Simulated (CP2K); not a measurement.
# C3H9BS (BMe2(SMe)), step by step, part 2 of 2

CP2K 2026.2.

### 4 The doublet cation: a geometry optimisation at PM3 (run 3)

molecule.inp reads:

```
&GLOBAL
  PROJECT_NAME molecule
  RUN_TYPE GEO_OPT
  PRINT_LEVEL LOW
&END GLOBAL

&FORCE_EVAL
  METHOD Quickstep
  &DFT
    CHARGE 1
    MULTIPLICITY 2
    SPIN_POLARIZED T
    &QS
      METHOD PM3
      EPS_DEFAULT 1.0E-10
      &SE
        &COULOMB
          CUTOFF [angstrom] 50
          RC_RANGE [angstrom] 0
        &END COULOMB
        &EXCHANGE
          CUTOFF [angstrom] 50
          RC_RANGE [angstrom] 0
        &END EXCHANGE
      &END SE
    &END QS
    &POISSON
      PERIODIC NONE
      POISSON_SOLVER ANALYTIC
    &END POISSON
    &SCF
      SCF_GUESS ATOMIC
      EPS_SCF 1.0E-07
      MAX_SCF 80
      &DIAGONALIZATION
        ALGORITHM STANDARD
      &END DIAGONALIZATION
      &MIXING
        METHOD DIRECT_P_MIXING
        ALPHA 0.4
      &END MIXING
    &END SCF
    &PRINT
      &MOMENTS
        PERIODIC F
        REFERENCE COM
        MAX_MOMENT 1
      &END MOMENTS
      &MULLIKEN OFF
      &END MULLIKEN
      &HIRSHFELD OFF
      &END HIRSHFELD
    &END PRINT
  &END DFT
  &SUBSYS
    &CELL
      ABC 14.7 14.5 13.9
      PERIODIC NONE
    &END CELL
    &COORD
      B      7.598265     7.477103     7.137243
      C      8.964242     7.786329     7.802855
      H      9.397705     8.663243     7.316170
      H      9.657436     6.946974     7.719981
      H      8.794906     8.013232     8.858150
      C      6.531971     8.601560     7.211074
      H      6.914888     9.485255     7.725790
      H      5.655090     8.230172     7.747808
      H      6.232040     8.883014     6.198275
      S      7.399883     5.899589     6.374908
      C      5.715532     5.930781     5.735056
      H      4.969406     6.051839     6.528855
      H      5.518508     4.978092     5.230590
      H      5.558948     6.735468     5.007156
    &END COORD
    &TOPOLOGY
      &CENTER_COORDINATES
      &END CENTER_COORDINATES
    &END TOPOLOGY
  &END SUBSYS
&END FORCE_EVAL

&MOTION
  &GEO_OPT
    OPTIMIZER LBFGS
    MAX_ITER 100
    MAX_FORCE 4.5E-04
    RMS_FORCE 3.0E-04
  &END GEO_OPT
  &PRINT
    &TRAJECTORY
      &EACH
        GEO_OPT 1
      &END EACH
    &END TRAJECTORY
    &FORCES ON
      &EACH
        GEO_OPT 1
      &END EACH
    &END FORCES
    &RESTART OFF
    &END RESTART
    &RESTART_HISTORY OFF
    &END RESTART_HISTORY
  &END PRINT
&END MOTION
```

The run is started by

```console
$ OMP_NUM_THREADS=1 cp2k.psmp -i molecule.inp -o molecule.out
```

What it wrote:

```text
CP2K| version string:                                       CP2K version 2026.2
[...]
 GLOBAL| Method name                                                        CP2K
[...]
 GLOBAL| Run type                                                        GEO_OPT
[...]
                             - Atoms:                                         14
[...]
                             - Spherical basis functions:                     29
[...]
 Number of electrons:                                                         15
[...]
     1 P_Mix/Diag. 0.40E+00    0.0     0.41168195       -18.9870728479 -1.90E+01
[...]
  *** SCF run converged in    27 steps ***
[...]
 ENERGY| Total FORCE_EVAL ( QS ) energy [hartree]            -26.865767460351748
[...]
 OPT| Step number                                                              1
[...]
 OPT| Total energy [hartree]                                      -26.8697124906
[...]
 OPT| Step number                                                             27
[...]
 OPT| Total energy [hartree]                                      -26.8711366327
[...]
 OPT| Step number                                                             28
[...]
 OPT| Total energy [hartree]                                      -26.8711376381
[...]
 ***                    GEOMETRY OPTIMIZATION COMPLETED                      ***
[...]
    16 DIIS/Diag.  0.82E-07    0.0     0.00000006       -26.8711376381 -8.53E-14
  *** SCF run converged in    16 steps ***
  Core-core repulsion energy [eV]:                           2054.58719809126660
  Core Hamiltonian energy [eV]:                             -1061.76836357606953
  Two-electron integral energy [eV]:                        -3448.03935089366314
  Electronic energy [eV]:                                   -2785.78803902290110
  Total energy [eV]:                                         -731.20084093163462
  Atomic reference energy [eV]:                               738.24277825208765
  Heat of formation [kcal/mol]:                               162.39094527374675
[...]
 SE_DIPOLE| Moment [Debye]          1.59139287       0.62978154       0.88739286
 SE_DIPOLE| Derivative [a.u.]       0.00000000       0.00000000       0.00000000
 ENERGY| Total FORCE_EVAL ( QS ) energy [hartree]            -26.871137638060972
[...]
```

Wall time 3.3 s (1 thread of Arm Neoverse N1, shared host); peak memory 0.14 GiB.

The path in brief:

```csv
step,energy from the first frame kept (eV),largest force (eV/Å)
1,0.0000,0.5581
3,-0.0165,0.2283
5,-0.0251,0.5489
7,-0.0323,0.0803
9,-0.0339,0.1067
11,-0.0346,0.0547
13,-0.0354,0.0809
15,-0.0364,0.1388
17,-0.0372,0.0218
19,-0.0375,0.0369
21,-0.0380,0.0401
23,-0.0384,0.0314
25,-0.0386,0.0361
27,-0.0388,0.0260
29,-0.0388,0.0126
```

After the run. Bond lengths: B1–C2 1.535 Å, B1–C6 1.537 Å, B1–S10 1.879 Å, S10–C11 1.752 Å, C2–H3 1.096 Å, C2–H4 1.094 Å, C2–H5 1.096 Å, C6–H7 1.094 Å, C6–H8 1.095 Å, C6–H9 1.095 Å, C11–H12 1.106 Å, C11–H13 1.103 Å, C11–H14 1.105 Å. Some angles: C2–B1–C6 117.4°, C2–B1–S10 117.2°, C6–B1–S10 125.4°, B1–S10–C11 107.0°, B1–C2–H3 109.1°, B1–C2–H4 112.0°, B1–C2–H5 109.2°, B1–C6–H7 112.6°, B1–C6–H8 109.1°, B1–C6–H9 109.3°.

### 5 Energy and forces at PM3 (run 4)

calc.inp reads:

```
&GLOBAL
  PROJECT_NAME calc
  RUN_TYPE ENERGY_FORCE
  PRINT_LEVEL MEDIUM
&END GLOBAL
&FORCE_EVAL
  METHOD QS
  &DFT
    &QS
      METHOD PM3
      EPS_DEFAULT 1.0E-10
      &SE
        &COULOMB
          CUTOFF [angstrom] 50
          RC_RANGE [angstrom] 0
        &END COULOMB
        &EXCHANGE
          CUTOFF [angstrom] 50
          RC_RANGE [angstrom] 0
        &END EXCHANGE
      &END SE
    &END QS
    &POISSON
      PERIODIC NONE
      POISSON_SOLVER ANALYTIC
    &END POISSON
    &SCF
      SCF_GUESS ATOMIC
      EPS_SCF 1.0E-07
      MAX_SCF 100
      ADDED_MOS 2
      &DIAGONALIZATION
        ALGORITHM STANDARD
      &END DIAGONALIZATION
      &MIXING
        METHOD DIRECT_P_MIXING
        ALPHA 0.4
      &END MIXING
    &END SCF
    &PRINT
      &MOMENTS
        PERIODIC F
        REFERENCE COM
        MAX_MOMENT 1
      &END MOMENTS
      &MO ON
        ENERGIES T
        OCCUPATION_NUMBERS T
        NDIGITS 6
        &EACH
          QS_SCF 0
        &END EACH
        ADD_LAST NUMERIC
      &END MO
      &HIRSHFELD OFF
      &END HIRSHFELD
    &END PRINT
  &END DFT
  &SUBSYS
    &CELL
      ABC 14.7 14.6 13.9
      PERIODIC NONE
    &END CELL
    &COORD
      B      7.636659     7.554089     7.180890
      C      9.004326     7.815831     7.826225
      H      9.463149     8.691131     7.353343
      H      9.674905     6.957603     7.726803
      H      8.864548     8.045623     8.888225
      C      6.590812     8.676881     7.261357
      H      6.967708     9.565531     7.776686
      H      5.712023     8.310314     7.802467
      H      6.291677     8.964969     6.248028
      S      7.380788     5.883681     6.359872
      C      5.750574     5.872348     5.717792
      H      4.982190     5.996443     6.503083
      H      5.532292     4.921747     5.203393
      H      5.569275     6.683031     4.988606
    &END COORD
    &TOPOLOGY
      &CENTER_COORDINATES
      &END CENTER_COORDINATES
    &END TOPOLOGY
  &END SUBSYS
  &PRINT
    &FORCES ON
    &END FORCES
  &END PRINT
&END FORCE_EVAL
```

The run is started by

```console
$ OMP_NUM_THREADS=1 cp2k.psmp calc.inp > calc.out
```

What it wrote:

```text
CP2K| version string:                                       CP2K version 2026.2
[...]
 GLOBAL| Method name                                                        CP2K
[...]
 GLOBAL| Run type                                                   ENERGY_FORCE
[...]
                             - Atoms:                                         14
[...]
                             - Spherical basis functions:                     29
[...]
 Number of electrons:                                                         30
[...]
     1 P_Mix/Diag. 0.40E+00    0.0     0.83256041       -19.3641654460 -1.94E+01
[...]
    24 DIIS/Diag.  0.47E-07    0.0     0.00000006       -27.1931912814 -2.84E-14
  *** SCF run converged in    24 steps ***
  Core-core repulsion energy [eV]:                           2054.58712792431879
  Core Hamiltonian energy [eV]:                             -1093.40750149618475
  Two-electron integral energy [eV]:                        -3402.28798534233010
  Electronic energy [eV]:                                   -2794.55149416734957
  Total energy [eV]:                                         -739.96436624303101
  Atomic reference energy [eV]:                               738.24277825208765
  Heat of formation [kcal/mol]:                               -39.70076535745594
[...]
 SE_DIPOLE| Moment [Debye]          1.22646940      -1.89015864      -0.33667057
 SE_DIPOLE| Derivative [a.u.]       0.00000000       0.00000000       0.00000000
 ENERGY| Total FORCE_EVAL ( QS ) energy [hartree]            -27.193191281403607
 FORCES| Atomic forces [hartree/bohr]
 FORCES|   Atom     x               y               z               |f|
 FORCES|      1 -8.21983772E-03 -3.27732344E-02 -1.72804152E-02   3.79508020E-02
 FORCES|      2  7.57857422E-03  2.73575215E-03  4.07956237E-03   9.03116583E-03
 FORCES|      3 -5.13374592E-04 -1.85178847E-03 -1.53008399E-04   1.92771511E-03
 FORCES|      4 -7.19026259E-04  7.33242406E-04  2.22315400E-05   1.02719883E-03
 FORCES|      5 -3.34004398E-05 -1.33043844E-03 -1.38947597E-03   1.92401286E-03
 FORCES|      6 -5.92769977E-03  5.36687654E-03  6.12166205E-05   7.99654525E-03
 FORCES|      7 -2.21969653E-05 -1.27510060E-03 -5.81502469E-04   1.40161313E-03
 FORCES|      8  7.73759772E-04  2.88692956E-04 -1.15477974E-03   1.41970563E-03
 FORCES|      9 -1.15487157E-04 -6.95449625E-04  1.18337057E-03   1.37744451E-03
 FORCES|     10  2.56437539E-02  2.35867869E-02  1.99656474E-02   4.01567641E-02
 FORCES|     11 -2.37153522E-02  8.02193941E-03 -5.19647396E-03   2.55689809E-02
 FORCES|     12  2.11683088E-03 -1.42025925E-03 -3.58697368E-03   4.40051014E-03
 FORCES|     13  3.01860452E-03  2.46466316E-03  2.18685743E-03   4.46865563E-03
[...]
```

Wall time 0.46 s (1 thread of Arm Neoverse N1, shared host); peak memory 0.14 GiB.

### 6 What came out

What follows sums up all 2 parts.

```
                                                               quantity           value
                                    run 1, PM3: total energy at the end    -27.19859 Eh
                                              run 1, PM3: dipole moment          1.95 D
                                          run 1, PM3: heat of formation  -43.1 kcal/mol
                                    doublet cation, run 2: total energy    -26.86577 Eh
              doublet cation, run 2: HOMO energy (highest over α and β)       -16.16 eV
       doublet cation, run 2: heat of formation at this unrelaxed shape  165.8 kcal/mol
                        doublet cation, run 2: largest force on an atom      2.199 eV/Å
                         doublet cation, run 3: total energy at the end    -26.87114 Eh
                               doublet cation, run 3: heat of formation  162.4 kcal/mol
                                               run 4, PM3: total energy    -27.19319 Eh
                                              run 4, PM3: dipole moment          2.28 D
                                                run 4, PM3: HOMO energy        -9.18 eV
                                                run 4, PM3: LUMO energy        -0.32 eV
                                              run 4, PM3: HOMO–LUMO gap         8.86 eV
                  run 4, PM3: heat of formation at this unrelaxed shape  -39.7 kcal/mol
                                   run 4, PM3: largest force on an atom      2.065 eV/Å
adiabatic ionisation energy (to the doublet cation, no zero-point term)        8.910 eV
```

**Reading.** The adiabatic ionisation energy (to the doublet cation, no zero-point term) is 8.91 eV (860 kJ/mol). The largest force (run 4, PM3) is 2.06 eV/Å: the shape isn't a stationary point for this species at this level. The optimisation (run 1, PM3) took 18 steps. The optimisation (doublet cation, run 3) took 28 steps.
